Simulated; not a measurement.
Here is an input file for CF3GeNO, SMILES O=C=[N][Ge]([F])([F])[F]. Write the same calculation for the Python package.

```yaml
crystal:
  periodic: [false, false, false]
  atoms:
    - { symbol: O, position_ang: [0.933, -2.2731, 1.578] }
    - { symbol: C, position_ang: [0.981, -1.1597, 0.9541] }
    - { symbol: "N", position_ang: [1.0547, -0.0562, 0.314] }
    - { symbol: Ge, position_ang: [-0.3277, 0.6872, -0.5222] }
    - { symbol: F, position_ang: [0.0536, 2.1782, -1.3115] }
    - { symbol: F, position_ang: [-1.6592, 0.9994, 0.6671] }
    - { symbol: F, position_ang: [-0.9743, -0.4437, -1.7251] }
basis:
  gaussian:
    orbitals: def2-SVP
hamiltonian:
  xc:
    name: B2GP-PLYP
scf:
  lower_state_search: light
```

Script `energy_cf3geno.py`:
```python
"""Single point of CF3GeNO in a Gaussian basis."""

import json
import logging
import sys

import dft as az

logging.basicConfig(stream=sys.stdout, format="%(name)s: %(message)s")
log = logging.getLogger("calc")
log.setLevel(logging.INFO)


def main() -> None:
    geometry_ang = [
        ("O", (0.933, -2.2731, 1.578)),
        ("C", (0.981, -1.1597, 0.9541)),
        ("N", (1.0547, -0.0562, 0.314)),
        ("Ge", (-0.3277, 0.6872, -0.5222)),
        ("F", (0.0536, 2.1782, -1.3115)),
        ("F", (-1.6592, 0.9994, 0.6671)),
        ("F", (-0.9743, -0.4437, -1.7251)),
    ]
    mol = az.Crystal.molecule()
    for symbol, xyz in geometry_ang:
        mol = mol.atom(symbol, xyz)

    model = (
        mol.calculation()
        .basis(gaussian="def2-SVP")
        .functional(az.LibraryFunctional("B2GP-PLYP"))
        .scf(lower_state_search="light")
    )
    outcome = model.run(threads=1, pin="off")
    rep = outcome.report

    log.info("reference energy %16.6f eV" % rep["reference_energy_ev"])
    log.info("total energy     %16.6f eV" % rep["free_energy_ev"])
    print("occupied orbitals outside the frozen core (up, down):", rep["n_occupied"], " frozen:", rep["n_frozen"], " virtual:", rep["n_virtual"])

    field = rep["mean_field"]
    print("<S^2> =", round(abs(field["state"]["spin_squared"]), 4), " all-electron relativity setting:", field["relativity"])
    print("passes:", field["passes"])
    if "symmetry" in field:
        print("occupied orbitals by irrep:", field["symmetry"]["occupied"])
    with open("cf3geno.json", "w") as handle:
        json.dump({k: rep[k] for k in ("free_energy_ev", "reference_energy_ev", "n_occupied", "n_virtual")}, handle, indent=1)


if __name__ == "__main__":
    main()
```

```console
$ python energy_cf3geno.py
calc: reference energy    -69187.231104 eV
calc: total energy        -69201.660705 eV
occupied orbitals outside the frozen core (up, down): [25, 25]  frozen: 15  virtual: [76, 76]
<S^2> = 0.0  all-electron relativity setting: none
passes: {'evaluations': 21, 'products': 30}
occupied orbitals by irrep: [{'A': 40}, {'A': 40}]
```

What to keep in mind:
- These settings explore the input space; basis and method may be short of convergence.
- The geometry is a force-field or estimated start, not a minimum of this method, and the basis set is short of its limit.
- For a double hybrid the total adds scaled second-order correlation to the self-consistent reference.
- The whole script took 7.7 s on 1 thread of Intel(R) Xeon(R) Platinum 8375C CPU @ 2.90GHz (Ice Lake) (shared host), peak memory 0.31 GiB.

(Lines on the test bed's own set-up are left out of the output.)
